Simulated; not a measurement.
# 6 CH3OH in a periodic box: molecular dynamics

The plan is to see how the packed molecules move, order and perhaps react. The start is relaxed first. Runs: 210 steps of 0.5 fs under a Langevin thermostat at 250 K; 260 steps of 0.75 fs at constant energy, with velocities drawn for 250 K. The molecules were packed at random to 0.794 g/cm³.

All numbers below are computed with an electronic-structure code (DFT PBE+D3(BJ), plane waves, PAW, scalar-relativistic, no spin polarisation).

## (1) The starting structure

The cell holds 36 atoms (C6H24O6): a = 7.380 Å, b = 7.380 Å, c = 7.380 Å, α = 90.00°, β = 90.00°, γ = 90.00°.

Its coordinates follow in the input file.

## (2) Relaxing the start

Contents of input.yaml:

```yaml
accuracy: low
crystal:
  lattice:
    - [7.380323, 0.0, 0.0]
    - [0.0, 7.380323, 0.0]
    - [0.0, 0.0, 7.380323]
  atoms:
    - { symbol: C, position: [1.0092504, 0.0754039, 0.7261006] }
    - { symbol: O, position: [0.9450688, 0.2140375, 0.8437187] }
    - { symbol: H, position: [1.1561283, 0.0895951, 0.7216913] }
    - { symbol: H, position: [0.8141868, 0.2033877, 0.8492422] }
    - { symbol: H, position: [0.9764667, -0.0606223, 0.7761486] }
    - { symbol: H, position: [0.9562963, 0.0896761, 0.5879888] }
    - { symbol: C, position: [0.8879283, 0.1946916, 0.2792504] }
    - { symbol: O, position: [0.9766513, 0.0280844, 0.2399714] }
    - { symbol: H, position: [0.8337856, 0.2439681, 0.1510539] }
    - { symbol: H, position: [1.0257942, -0.0178249, 0.3528932] }
    - { symbol: H, position: [0.7752263, 0.1774319, 0.3745553] }
    - { symbol: H, position: [0.9812614, 0.2968449, 0.3334383] }
    - { symbol: C, position: [0.5937166, 0.6938652, 0.794236] }
    - { symbol: O, position: [0.4250305, 0.7684168, 0.7380253] }
    - { symbol: H, position: [0.57789, 0.5471777, 0.7891129] }
    - { symbol: H, position: [0.4367135, 0.8992732, 0.741785] }
    - { symbol: H, position: [0.7052774, 0.7324714, 0.7039783] }
    - { symbol: H, position: [0.6289685, 0.7326962, 0.9332761] }
    - { symbol: C, position: [0.5579277, 0.5618408, 0.2418267] }
    - { symbol: O, position: [0.3895362, 0.4737101, 0.2094256] }
    - { symbol: H, position: [0.5548312, 0.6870272, 0.1636427] }
    - { symbol: H, position: [0.3899562, 0.3616966, 0.2781774] }
    - { symbol: H, position: [0.576913, 0.596178, 0.3851557] }
    - { symbol: H, position: [0.6737354, 0.4806166, 0.1962866] }
    - { symbol: C, position: [0.5257119, 0.2030401, 0.8544919] }
    - { symbol: O, position: [0.5726555, 0.1022567, 1.0120087] }
    - { symbol: H, position: [0.5862481, 0.3366347, 0.8712789] }
    - { symbol: H, position: [0.5197236, -0.0173731, 0.9993217] }
    - { symbol: H, position: [0.5798389, 0.1419743, 0.7302988] }
    - { symbol: H, position: [0.3787459, 0.2193452, 0.8397331] }
    - { symbol: C, position: [0.1302529, 0.5677071, 0.5013697] }
    - { symbol: O, position: [0.1411634, 0.4621477, 0.6623378] }
    - { symbol: H, position: [0.146808, 0.4735099, 0.3889118] }
    - { symbol: H, position: [0.1266614, 0.5440643, 0.7640894] }
    - { symbol: H, position: [-0.0012432, 0.6354625, 0.4872039] }
    - { symbol: H, position: [0.2378699, 0.6698856, 0.4935706] }
basis:
  ecutwfc: 420.0
kpoints:
  mp_grid: { grid: [1, 1, 1] }
hamiltonian:
  xc: pbe
  dispersion: d3bj
scf:
  occupations: { method: fermi_dirac, width: 0.05 }
  lower_state_search: "off"
relax:
  f_tol: 0.3
  max_steps: 15
  adjacent_minimum: "off"
```

Started as:

```bash
$ dft run input.yaml --threads 1 --pin off --max-ram 3072MiB --backend cpu --events-out ev --progress --plain --runs-dir out
```

The log of the run, shortened:

```text
Warning: RAYON_NUM_THREADS=1 ignored (pool sized by the plan → 1); use --threads N
[...]
Pseudopotentials: kind: paw
Pseudopotential: C, paw, valence charge 4, recommended cutoff 420 eV (normal), C.paw
Pseudopotential: O, paw, valence charge 6, recommended cutoff 420 eV (normal), O.paw
Pseudopotential: H, paw, valence charge 1, recommended cutoff 420 eV (normal), H.paw
Functional definition: PBE
[...]
Crystal: 36 atoms, lattice volume = 402.000 Å³
Basis set: ecut = 420 eV, 7881 PW (Γ), exchange–correlation on 100×100×100 points (8 copies of the dense FFT grid, shifted against one another)
Bands: 78, of which v1, the nominal top of the filled ones, is band 42 counted from 1 (41 counted from 0)
Symmetry: 1 space group operations
Space group: P1 (ITA 1), of the structure as read, at distance tolerance 7.4e-5 Å
k-points: 1
[...]
SCF iter   1: F=—  HF=-5292.204118 eV  |F-HF|=—  |Δ(HF+E_count)|=         —  Δρ=5.23e-3  dr2=1.45e-1  ethr=1.77e-3  ⟨swp⟩=6.0  Hψ=371  notcnv=0  defer=8
[...]
relax step   1: F+E_penalty+E_count = -5292.16017840 eV  Δ(F+E_penalty+E_count) = +0.000e0 eV  max|allowed force component| = 5.334e-1 eV/Å  Δτ_max = 0.0000 Å  (6 SCF iters, dr2 threshold 1.00e-4 eV, accepted)
[...]
relax step   3: F+E_penalty+E_count = -5292.70869372 eV  Δ(F+E_penalty+E_count) = -1.920e-1 eV  max|allowed force component| = 5.584e-1 eV/Å  Δτ_max = 0.1949 Å  (9 SCF iters, accepted)
[...]
relax step   4: F+E_penalty+E_count = -5292.88285884 eV  Δ(F+E_penalty+E_count) = -1.742e-1 eV  max|allowed force component| = 7.070e-1 eV/Å  Δτ_max = 0.1943 Å  (9 SCF iters, accepted)
[...]
```

## (3) The log goes on: start relaxed

Output, continued:

```text
SCF iter   1: F=—  HF=-5293.094027 eV  |F-HF|=—  |Δ(HF+E_count)|=         —  Δρ=2.01e-2  dr2=5.67e-1  ethr=6.46e-4  ⟨swp⟩=1.0  Hψ=291  notcnv=0  defer=27
preconditioner: auto → Resta (q_TF=auto, 2.102 Å⁻¹)  ε∞=2.1  [insulator: Δε(μ)=4.639 eV  Ē_g=16.149 eV  σ=0.050 eV  W_gap=1.00  n_scr=80 (ndim 8)  ℏωp=17.0 eV  f_vac=0.291  D(μ)=0.00/eV (n_scr^D=0)  ε∞_Penn≈2.1]
SCF iter   2: F=—  HF=-5293.025051 eV  |F-HF|=—  |Δ(HF+E_count)|=   6.90e-2  Δρ=9.75e-3  dr2=1.26e-1  ethr=6.46e-4  ⟨swp⟩=2.0  Hψ=80  notcnv=0  defer=27
SCF iter   3: F=—  HF=-5293.023917 eV  |F-HF|=—  |Δ(HF+E_count)|=   1.13e-3  Δρ=2.10e-3  dr2=1.31e-2  ethr=1.50e-4  ⟨swp⟩=2.0  Hψ=92  notcnv=0  defer=29
SCF iter   4: F=—  HF=-5293.020939 eV  |F-HF|=—  |Δ(HF+E_count)|=   2.98e-3  Δρ=5.25e-4  dr2=7.47e-4  ethr=1.56e-5  ⟨swp⟩=2.0  Hψ=120  notcnv=0  defer=29
SCF iter   5: F=—  HF=-5293.020943 eV  |F-HF|=—  |Δ(HF+E_count)|=   4.41e-6  Δρ=1.60e-4  dr2=9.46e-5  ethr=1.19e-7  ⟨swp⟩=3.0  Hψ=241  notcnv=0
SCF iter   6: F=-5293.020951 eV  HF=-5293.020949 eV  |F-HF|=1.30e-6  |Δ(HF+E_count)|=   6.36e-6  Δρ=3.78e-5  dr2=6.30e-6  ethr=1.13e-7  ⟨swp⟩=4.0  Hψ=196  notcnv=0
SCF 5 converged in 6 iterations: F = -5293.020951 eV  dr2 = 6.30e-6
relax step   5: F+E_penalty+E_count = -5293.02095074 eV  Δ(F+E_penalty+E_count) = -1.381e-1 eV  max|allowed force component| = 8.714e-1 eV/Å  Δτ_max = 0.1909 Å  (6 SCF iters, dr2 threshold 1.00e-4 eV, accepted)
iter 1 solved again at ethr=1.25e-3 eV; its pass at ethr=3.10e-3 eV (dr2=1.05e0 eV) is discarded
SCF iter   1: F=—  HF=-5293.288037 eV  |F-HF|=—  |Δ(HF+E_count)|=         —  Δρ=2.83e-2  dr2=1.10e0  ethr=1.25e-3  ⟨swp⟩=1.0  Hψ=325  notcnv=0  defer=26
preconditioner: auto → Resta (q_TF=auto, 2.102 Å⁻¹)  ε∞=2.1  [insulator: Δε(μ)=4.719 eV  Ē_g=16.214 eV  σ=0.050 eV  W_gap=1.00  n_scr=80 (ndim 8)  ℏωp=17.0 eV  f_vac=0.295  D(μ)=0.00/eV (n_scr^D=0)  ε∞_Penn≈2.1]
SCF iter   2: F=—  HF=-5293.151996 eV  |F-HF|=—  |Δ(HF+E_count)|=   1.36e-1  Δρ=1.36e-2  dr2=2.30e-1  ethr=1.25e-3  ⟨swp⟩=2.0  Hψ=70  notcnv=0  defer=26
SCF iter   3: F=—  HF=-5293.149751 eV  |F-HF|=—  |Δ(HF+E_count)|=   2.24e-3  Δρ=3.65e-3  dr2=3.93e-2  ethr=2.74e-4  ⟨swp⟩=2.0  Hψ=96  notcnv=0  defer=29
SCF iter   4: F=—  HF=-5293.140523 eV  |F-HF|=—  |Δ(HF+E_count)|=   9.23e-3  Δρ=7.29e-4  dr2=1.31e-3  ethr=4.67e-5  ⟨swp⟩=2.0  Hψ=134  notcnv=0  defer=29
SCF iter   5: F=—  HF=-5293.140640 eV  |F-HF|=—  |Δ(HF+E_count)|=   1.17e-4  Δρ=2.35e-4  dr2=2.11e-4  ethr=1.56e-6  ⟨swp⟩=2.0  Hψ=86  notcnv=0  defer=29
SCF iter   6: F=-5293.140653 eV  HF=-5293.140654 eV  |F-HF|=2.98e-7  |Δ(HF+E_count)|=   1.34e-5  Δρ=6.63e-5  dr2=1.61e-5  ethr=1.19e-7  ⟨swp⟩=3.0  Hψ=230  notcnv=0
SCF 6 converged in 6 iterations: F = -5293.140653 eV  dr2 = 1.61e-5
relax step   6: F+E_penalty+E_count = -5293.14065325 eV  Δ(F+E_penalty+E_count) = -1.197e-1 eV  max|allowed force component| = 1.940e-1 eV/Å  Δτ_max = 0.2000 Å  (6 SCF iters, dr2 threshold 1.00e-4 eV, accepted)
iter 1 solved again at ethr=1.93e-8 eV; its pass at ethr=3.10e-3 eV (dr2=1.62e-5 eV) is discarded
SCF iter   1: F=—  HF=-5293.140624 eV  |F-HF|=—  |Δ(HF+E_count)|=         —  Δρ=6.64e-5  dr2=1.62e-5  ethr=1.93e-8  ⟨swp⟩=1.0  Hψ=188  notcnv=0  defer=29
preconditioner: auto → Resta (q_TF=auto, 2.102 Å⁻¹)  ε∞=2.1  [insulator: Δε(μ)=4.607 eV  Ē_g=16.200 eV  σ=0.050 eV  W_gap=1.00  n_scr=80 (ndim 8)  ℏωp=17.0 eV  f_vac=0.292  D(μ)=0.00/eV (n_scr^D=0)  ε∞_Penn≈2.1]
SCF iter   2: F=—  HF=-5293.140655 eV  |F-HF|=—  |Δ(HF+E_count)|=   3.08e-5  Δρ=3.22e-5  dr2=4.57e-6  ethr=1.93e-8  ⟨swp⟩=2.0  Hψ=86  notcnv=0  defer=29
SCF iter   3: F=—  HF=-5293.140657 eV  |F-HF|=—  |Δ(HF+E_count)|=   1.74e-6  Δρ=1.82e-5  dr2=1.48e-6  ethr=5.44e-9  ⟨swp⟩=2.0  Hψ=86  notcnv=0  defer=29
SCF iter   4: F=-5293.140657 eV  HF=-5293.140657 eV  |F-HF|=1.15e-9  |Δ(HF+E_count)|=   1.67e-7  Δρ=3.61e-6  dr2=5.17e-8  ethr=1.19e-10  ⟨swp⟩=4.0  Hψ=254  notcnv=0
SCF 7 converged in 4 iterations: F = -5293.140657 eV  dr2 = 5.17e-8
relax step   7: F+E_penalty+E_count = -5293.14065678 eV  Δ(F+E_penalty+E_count) = -3.527e-6 eV  max|allowed force component| = 1.939e-1 eV/Å  Δτ_max = 0.0000 Å  (4 SCF iters, accepted)
SCF converged after 4 iterations
Free energy (F): -5293.140657 eV
Harris-Foulkes:  -5293.140657 eV  (|F-HF|=1.15e-9)
Internal energy: -5293.140657 eV  (E = F + TS)
E sigma→0 (E₀):  -5293.140657 eV
Fermi energy:    0.022241 eV
--- Per-component energies (eV) ---
  E_band       = -770.599475
  E_kinetic    = 1929.686436
  E_local      = -6425.403368  (includes V_loc(G=0)·N_el)
  E_nonlocal   = 491.775301
  E_hartree    = 2350.581219
  E_xc         = -942.417722
  E_vxc        = -1193.645657  (∫ρ·V_xc dr)
  E_paw        = -1559.952582  (= ΣΔE_a)
  E_vpaw       = -274.157606  (= ΣTr[D̂ρ^β])
  E_aug_tail   = -0.017916  (compensation charges beyond the density's cutoff)
  E_ewald      = -1136.161065
  E_disp       = -1.230961  (pairwise vdW)
  E_smearing   = -0.000000  (= −TS)
  E_closure    = 0.000000  (closes the sum)
  Σ components = -5293.140657   (vs F -5293.140657, Δ=0.00e0)
--- Forces (eV/Å), atoms counted from 1 ---
  atom   1  C     -0.07690690    -0.02948506     0.11328242
  atom   2  O      0.19389844     0.05644162    -0.18775891
  atom   3  H     -0.14127468    -0.01770274     0.03602367
  atom   4  H     -0.06191342    -0.09161034     0.07034025
  atom   5  H      0.03380337     0.08968757    -0.00726014
  atom   6  H     -0.00474627    -0.03202492    -0.00081902
  atom   7  C     -0.06009261     0.06738349    -0.01466154
  atom   8  O      0.01377851    -0.07133112     0.14768159
  atom   9  H      0.06219239    -0.05796608     0.03153440
  atom  10  H     -0.01660250     0.07895775    -0.13541718
  atom  11  H      0.04379226     0.01863275    -0.01233751
  atom  12  H     -0.00054612    -0.07526279     0.04484661
  atom  13  C      0.12017668     0.03864660    -0.05844362
  atom  14  O     -0.01521787     0.13674312     0.05722127
  atom  15  H     -0.00557698     0.05395613     0.00950056
  atom  16  H     -0.04802039    -0.12504800     0.00235588
  atom  17  H     -0.03015802    -0.04464496     0.06240952
  atom  18  H      0.00464209    -0.02621323    -0.04282465
  atom  19  C      0.00087164     0.02707016     0.00786302
  atom  20  O      0.01237362    -0.03360866     0.01137160
  atom  21  H      0.00375446    -0.02468098     0.03422050
  atom  22  H      0.01179357     0.01566779    -0.06631468
  atom  23  H     -0.00425616    -0.01627228    -0.01760099
  atom  24  H     -0.02495505     0.01751512     0.01743972
  atom  25  C     -0.02327857     0.10820881    -0.06008005
  atom  26  O      0.03881267     0.02252238    -0.03728621
  atom  27  H     -0.01825373    -0.04229377    -0.01232792
  atom  28  H     -0.03360187    -0.04702251    -0.01931001
  atom  29  H     -0.00361781     0.00794655     0.04013075
  atom  30  H      0.01194759    -0.00672821     0.00052269
  atom  31  C      0.00427830    -0.01260054     0.01101554
  atom  32  O     -0.02223102     0.01192154    -0.05705766
  atom  33  H     -0.00979599     0.01985328     0.05006529
  atom  34  H      0.02012650     0.04132679    -0.01769237
  atom  35  H      0.06679881    -0.02642579    -0.02071473
  atom  36  H     -0.04200552    -0.03167527     0.02025459
  max |Σ_I F_I| component: 1.73e-4 eV/Å
--- Relaxed structure (7 steps of the walk, 7 accepted, 0 SCFs on fresh bases) ---
  F+E_penalty+E_count = -5293.14065678 eV   max|allowed force component| = 1.939e-1 eV/Å
  atoms:
    - { symbol: C, position: [0.9898208555895445, 0.045768603899450394, 0.7577519161198157] }
    - { symbol: O, position: [0.9109586539778872, 0.17325969360513901, 0.8778135518647474] }
    - { symbol: H, position: [1.1265374323373105, 0.09361853345781941, 0.7230926051549155] }
    - { symbol: H, position: [0.7984650576381108, 0.12278543352644386, 0.9258003471965762] }
    - { symbol: H, position: [1.0007082275839534, -0.09061177309918603, 0.8184603521012752] }
    - { symbol: H, position: [0.9121864151785806, 0.03607949431178646, 0.6296852466846343] }
    - { symbol: C, position: [0.9086214917853681, 0.17381151387491775, 0.30433736247115895] }
    - { symbol: O, position: [0.991324995622259, 0.008094974944261969, 0.24727883271570866] }
    - { symbol: H, position: [0.883741523244712, 0.2530602010052535, 0.1811739049932293] }
    - { symbol: H, position: [1.0191972015964716, -0.06123931862098689, 0.35613450023278587] }
    - { symbol: H, position: [0.7771371686936355, 0.14980135332355754, 0.3723385434599175] }
    - { symbol: H, position: [0.9964622001291807, 0.2535586710981539, 0.3947945125523219] }
    - { symbol: C, position: [0.6124543476670256, 0.7189861709935772, 0.7766069178813516] }
    - { symbol: O, position: [0.4409516461141441, 0.8074069768054829, 0.758772985476495] }
    - { symbol: H, position: [0.5846238595403206, 0.5764353483903942, 0.8065795318651149] }
    - { symbol: H, position: [0.46107893369278813, 0.9222776118178391, 0.6968529989386943] }
    - { symbol: H, position: [0.6919119537143799, 0.7271977586982475, 0.6504366211547452] }
    - { symbol: H, position: [0.693000379292794, 0.7764932427300534, 0.8885484635329393] }
    - { symbol: C, position: [0.5597258351183915, 0.5600140062740311, 0.25526074890247674] }
    - { symbol: O, position: [0.4178782998969105, 0.46735611117234227, 0.16271752541542828] }
    - { symbol: H, position: [0.5439680779895305, 0.7049709674679256, 0.22468593327440198] }
    - { symbol: H, position: [0.437292694386509, 0.33774099164147975, 0.17848606439315415] }
    - { symbol: H, position: [0.550959100800714, 0.5415561146734224, 0.4032073181745205] }
    - { symbol: H, position: [0.6951054818317998, 0.517373153050418, 0.20830163469396443] }
    - { symbol: C, position: [0.48484697365993357, 0.21390142834117656, 0.8403631839422548] }
    - { symbol: O, position: [0.5424982682373247, 0.10753233496220081, 0.9920887718452757] }
    - { symbol: H, position: [0.5508174237823323, 0.34586819752282444, 0.853550365554239] }
    - { symbol: H, position: [0.4809984695137907, -0.009214881267088113, 0.9815453349897304] }
    - { symbol: H, position: [0.5295161695015276, 0.1569046019590696, 0.7088703418886488] }
    - { symbol: H, position: [0.33770374858671515, 0.23419334121473687, 0.8392234835633676] }
    - { symbol: C, position: [0.13171394941129724, 0.6108126080837385, 0.4897323635221713] }
    - { symbol: O, position: [0.19541306923488608, 0.47434021819848954, 0.6110258302086041] }
    - { symbol: H, position: [0.14848584303824253, 0.5576649167378556, 0.35192500091027884] }
    - { symbol: H, position: [0.18731272555000109, 0.5216329920849652, 0.7335480683757845] }
    - { symbol: H, position: [-0.013080605378815946, 0.6427124468665588, 0.512825972697601] }
    - { symbol: H, position: [0.2126390314404446, 0.7361547602536488, 0.5017801632516721] }
```

It took 22 s on 1 thread of Intel Xeon Platinum 8175M at 2.50GHz (Skylake/Cascade Lake), shared host; peak memory 0.55 GiB.

Step by step:

```csv
step,energy from step 1 (eV/cell),largest force component (eV/Å)
1,0.0000,0.5334
2,-0.3565,0.2490
3,-0.5485,0.5584
4,-0.7227,0.7070
5,-0.8608,0.8714
6,-0.9805,0.1940
7,-0.9805,0.1939
```

Step 1 is the start. Step 7 solves the same geometry again.

The largest move, 0.83 Å, is shared by several atoms, H22 among them.

## (4) Run 1

210 steps of 0.5 fs under a Langevin thermostat at 250 K, from the relaxed start.

Contents of input.yaml:

```yaml
accuracy: low
crystal:
  lattice:
    - [7.380323, 0.0, 0.0]
    - [0.0, 7.380323, 0.0]
    - [0.0, 0.0, 7.380323]
  atoms:
    - { symbol: C, position: [0.98982086, 0.0457686, 0.75775192] }
    - { symbol: O, position: [0.91095865, 0.17325969, 0.87781355] }
    - { symbol: H, position: [1.12653743, 0.09361853, 0.72309261] }
    - { symbol: H, position: [0.79846506, 0.12278543, 0.92580035] }
    - { symbol: H, position: [1.00070823, -0.09061177, 0.81846035] }
    - { symbol: H, position: [0.91218642, 0.03607949, 0.62968525] }
    - { symbol: C, position: [0.90862149, 0.17381151, 0.30433736] }
    - { symbol: O, position: [0.991325, 0.00809497, 0.24727883] }
    - { symbol: H, position: [0.88374152, 0.2530602, 0.1811739] }
    - { symbol: H, position: [1.0191972, -0.06123932, 0.3561345] }
    - { symbol: H, position: [0.77713717, 0.14980135, 0.37233854] }
    - { symbol: H, position: [0.9964622, 0.25355867, 0.39479451] }
    - { symbol: C, position: [0.61245435, 0.71898617, 0.77660692] }
    - { symbol: O, position: [0.44095165, 0.80740698, 0.75877299] }
    - { symbol: H, position: [0.58462386, 0.57643535, 0.80657953] }
    - { symbol: H, position: [0.46107893, 0.92227761, 0.696853] }
    - { symbol: H, position: [0.69191195, 0.72719776, 0.65043662] }
    - { symbol: H, position: [0.69300038, 0.77649324, 0.88854846] }
    - { symbol: C, position: [0.55972584, 0.56001401, 0.25526075] }
    - { symbol: O, position: [0.4178783, 0.46735611, 0.16271753] }
    - { symbol: H, position: [0.54396808, 0.70497097, 0.22468593] }
    - { symbol: H, position: [0.43729269, 0.33774099, 0.17848606] }
    - { symbol: H, position: [0.5509591, 0.54155611, 0.40320732] }
    - { symbol: H, position: [0.69510548, 0.51737315, 0.20830163] }
    - { symbol: C, position: [0.48484697, 0.21390143, 0.84036318] }
    - { symbol: O, position: [0.54249827, 0.10753233, 0.99208877] }
    - { symbol: H, position: [0.55081742, 0.3458682, 0.85355037] }
    - { symbol: H, position: [0.48099847, -0.00921488, 0.98154533] }
    - { symbol: H, position: [0.52951617, 0.1569046, 0.70887034] }
    - { symbol: H, position: [0.33770375, 0.23419334, 0.83922348] }
    - { symbol: C, position: [0.13171395, 0.61081261, 0.48973236] }
    - { symbol: O, position: [0.19541307, 0.47434022, 0.61102583] }
    - { symbol: H, position: [0.14848584, 0.55766492, 0.351925] }
    - { symbol: H, position: [0.18731273, 0.52163299, 0.73354807] }
    - { symbol: H, position: [-0.01308061, 0.64271245, 0.51282597] }
    - { symbol: H, position: [0.21263903, 0.73615476, 0.50178016] }
basis:
  ecutwfc: 420.0
kpoints:
  mp_grid: { grid: [1, 1, 1] }
hamiltonian:
  xc: pbe
  dispersion: d3bj
scf:
  occupations: { method: fermi_dirac, width: 0.05 }
  lower_state_search: "off"
md:
  timestep: 0.5
  n_steps: 210
  ensemble: nvt_langevin
  temperature: 250.0
  initial_velocities: maxwell_boltzmann
  seed: 723772
  friction: 0.02
```

Started as:

```bash
$ dft run input.yaml --threads 1 --pin off --max-ram 3072MiB --backend cpu --events-out ev --progress --plain --runs-dir out
```

The log of the run, shortened:

```text
Warning: md: disabling space-group detection — thermal motion breaks the input geometry's symmetry, so no spatial operation reduces the k-mesh or symmetrises the density; time reversal is kept, so that k and −k are solved as one point where they differ and the mesh holds both, and exact [...]
Warning: RAYON_NUM_THREADS=1 ignored (pool sized by the plan → 1); use --threads N
[...]
[... 3 set-up lines as earlier in the session ...]
[...]
Bands: 78, of which v1, the nominal top of the filled ones, is band 42 counted from 1 (41 counted from 0)
[... 1 set-up line as earlier in the session ...]
k-points: 1
[...]
SCF iter   1: F=—  HF=-5293.164128 eV  |F-HF|=—  |Δ(HF+E_count)|=         —  Δρ=4.40e-3  dr2=1.05e-1  ethr=1.77e-3  ⟨swp⟩=6.0  Hψ=365  notcnv=0  defer=6
[...]
md step     0: t =     0.00 fs  T =   243.1 K  F+E_penalty+E_count = -5293.14065680 eV  E_kin = 1.131025 eV  (9 SCF iters)
[...]
md step     5: t =     2.50 fs  T =   146.3 K  F+E_penalty+E_count = -5292.75396327 eV  E_kin = 0.680995 eV  (5 SCF iters)
md step     6: t =     3.00 fs  T =   154.3 K  F+E_penalty+E_count = -5292.76103677 eV  E_kin = 0.717911 eV  (6 SCF iters)
```

## (5) The output, continued: dynamics from the start

Output, continued, shortened:

```text
md step     7: t =     3.50 fs  T =   169.1 K  F+E_penalty+E_count = -5292.79856322 eV  E_kin = 0.786682 eV  (5 SCF iters)
[...]
md step    24: t =    12.00 fs  T =   185.4 K  F+E_penalty+E_count = -5292.84587725 eV  E_kin = 0.862574 eV  (5 SCF iters)
[...]
md step    41: t =    20.50 fs  T =   123.4 K  F+E_penalty+E_count = -5292.64267562 eV  E_kin = 0.574034 eV  (6 SCF iters)
[...]
  atom   3  H     -1.10796969    -0.21427912     0.26012078
  atom   4  H     -0.73495329    -0.75572681     0.73870934
  atom   5  H     -0.04414857    -0.31916618     0.03560448
  atom   6  H     -0.20254617    -0.16136232    -0.46408259
  atom   7  C     -1.02415864    -1.74416860     1.88524588
  atom   8  O     -0.08816559     0.43880337     0.13645897
[...]
--- MD trajectory: 210 steps, t = 0.0 → 105.0 fs ---
  final state: T = 289.8 K   F+E_penalty+E_count = -5292.51966626 eV   E_kin = 1.348631 eV
```

Run time: 7.6 min. Hardware: 1 thread of Intel Xeon Platinum 8175M at 2.50GHz (Skylake/Cascade Lake), shared host; peak memory 0.58 GiB.

[end of part 1 of 3]
